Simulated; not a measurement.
**AlH8: a trial structure relaxed**

Aim: relax a trial structure of AlH8 and see where it ends.

Computed with an electronic-structure code (DFT PBE, scalar-relativistic, plane waves, PAW, unless a step's input says otherwise).

**1. Starting point**

It takes space group P-6m2 (No. 187, hexagonal). Conventional cell: a = 4.128 Å, b = 4.128 Å, c = 4.830 Å, α = 90.00°, β = 90.00°, γ = 120.00°. Al (site symmetry -6m2) is surrounded by 5 H at 1.26 to 1.27 Å. H (site symmetry mm2) is surrounded by 1 Al at 1.27 Å. Around H (site symmetry 3m) lie 1 Al at 1.26 Å. H (site symmetry -6m2) has 18 H at 2.65 to 3.04 Å as nearest neighbours. H (site symmetry 3m) has 1 H at 1.07 Å as nearest neighbours.

As a file:

```cif
data_structure
_symmetry_space_group_name_H-M 'P 1'
_symmetry_Int_Tables_number 1
_cell_length_a 4.1275
_cell_length_b 4.1275
_cell_length_c 4.8303
_cell_angle_alpha 90.000
_cell_angle_beta 90.000
_cell_angle_gamma 120.000
_cell_volume 71.27
loop_
_atom_site_label
_atom_site_type_symbol
_atom_site_fract_x
_atom_site_fract_y
_atom_site_fract_z
_atom_site_occupancy
Al1 Al 0.00000 0.00000 0.50000 1
H1 H 0.82169 0.17831 0.50000 1
H2 H 0.82169 0.64337 0.50000 1
H3 H 0.35663 0.17831 0.50000 1
H4 H 0.00000 0.00000 0.76044 1
H5 H 0.00000 0.00000 0.23956 1
H6 H 0.66667 0.33333 0.00000 1
H7 H 0.33333 0.66667 0.38937 1
H8 H 0.33333 0.66667 0.61063 1
```

Recipe of the guess: random cell by space group and Wyckoff sites (P-6m2, No. 187). The dimensions are guesses.

**2. The guess as it stands, on a coarse mesh**

input.yaml reads:

```yaml
crystal:
  lattice:
    - [4.12753706, 0.0, 0.0]
    - [-2.06376853, 3.57455195, 0.0]
    - [0.0, 0.0, 4.83030438]
  atoms:
    - { symbol: Al, position: [0.0, 0.0, 0.5] }
    - { symbol: H, position: [0.8216866, 0.1783134, 0.5] }
    - { symbol: H, position: [0.8216866, 0.64337321, 0.5] }
    - { symbol: H, position: [0.35662679, 0.1783134, 0.5] }
    - { symbol: H, position: [0.0, 0.0, 0.76043726] }
    - { symbol: H, position: [0.0, 0.0, 0.23956274] }
    - { symbol: H, position: [0.66666667, 0.33333333, 0.0] }
    - { symbol: H, position: [0.33333333, 0.66666667, 0.38936793] }
    - { symbol: H, position: [0.33333333, 0.66666667, 0.61063207] }
basis:
  ecutwfc: 420
kpoints:
  mp_grid: { grid: [6, 6, 4] }
hamiltonian:
  xc: pbe
scf:
  occupations: { method: gaussian, width: 0.1 }
  lower_state_search: "off"
output:
  forces: true
  stress: true
  eigenvalues: true
```

On the command line:

```console
$ dft run input.yaml --threads 1 --pin off --max-ram 2048MiB --backend cpu --events-out ev --progress --plain --runs-dir out
```

What it wrote, cut to the lines that bear on the results:

```text
Warning: RAYON_NUM_THREADS=1 ignored (pool sized by the plan → 1); use --threads N
[...]
Pseudopotentials: kind: paw
Pseudopotential: Al, paw, valence charge 3, recommended cutoff 420 eV (normal), Al.paw
Pseudopotential: H, paw, valence charge 1, recommended cutoff 420 eV (normal), H.paw
Functional definition: PBE
[...]
Crystal: 9 atoms, lattice volume = 71.267 Å³
Basis set: ecut = 420 eV, 1349 PW (Γ), exchange–correlation on 60×60×72 points (8 copies of the dense FFT grid, shifted against one another)
Bands: 15, of which v1, the nominal top of the filled ones, is band 6 counted from 1 (5 counted from 0)
Symmetry: 12 space group operations
Space group: P-6m2 (ITA 187), of the structure as read, at distance tolerance 4.1e-5 Å
[...]
  atom   2  H     -7.49430258     4.32683761     0.00000000
  atom   3  H      0.00000000    -8.65367522     0.00000000
  atom   4  H      7.49430258     4.32683761     0.00000000
  atom   5  H     -0.00000000    -0.00000000     9.16681668
  atom   6  H     -0.00000000    -0.00000000    -9.16681668
  atom   7  H      0.00000000     0.00000000     0.00000000
  atom   8  H     -0.00000000     0.00000000     4.12163062
[...]
--- Stress (GPa, compression-positive) ---
       42.549289      -0.000000       0.000000
        0.000000      42.549289       0.000000
        0.000000       0.000000      39.804100
  P = ⅓ Tr σ = 41.6342 GPa (416.342 kbar)
--- Band table (eV; the first three rows and the last of 21) ---
  k-point 0: bands = ["-10.5369", "-4.2275", "-4.0594", "-2.1326", "-2.1326", "-1.6580", "-0.3652", "4.0996", "5.4370", "5.4370", "9.0096", "10.4184", "10.4184", "11.5098", "12.0183"]
[...]
```

Wall time 3 s (1 thread of Intel Xeon Platinum 8259CL at 2.50GHz (Skylake/Cascade Lake), shared host); peak memory 0.38 GiB.

The probe gives pressure 41.6 GPa, largest force 9.17 eV/Å, gap on this mesh none (metal). A guess like this is first relaxed loosely on the coarse mesh.

(Continued in part 2 of 4.)
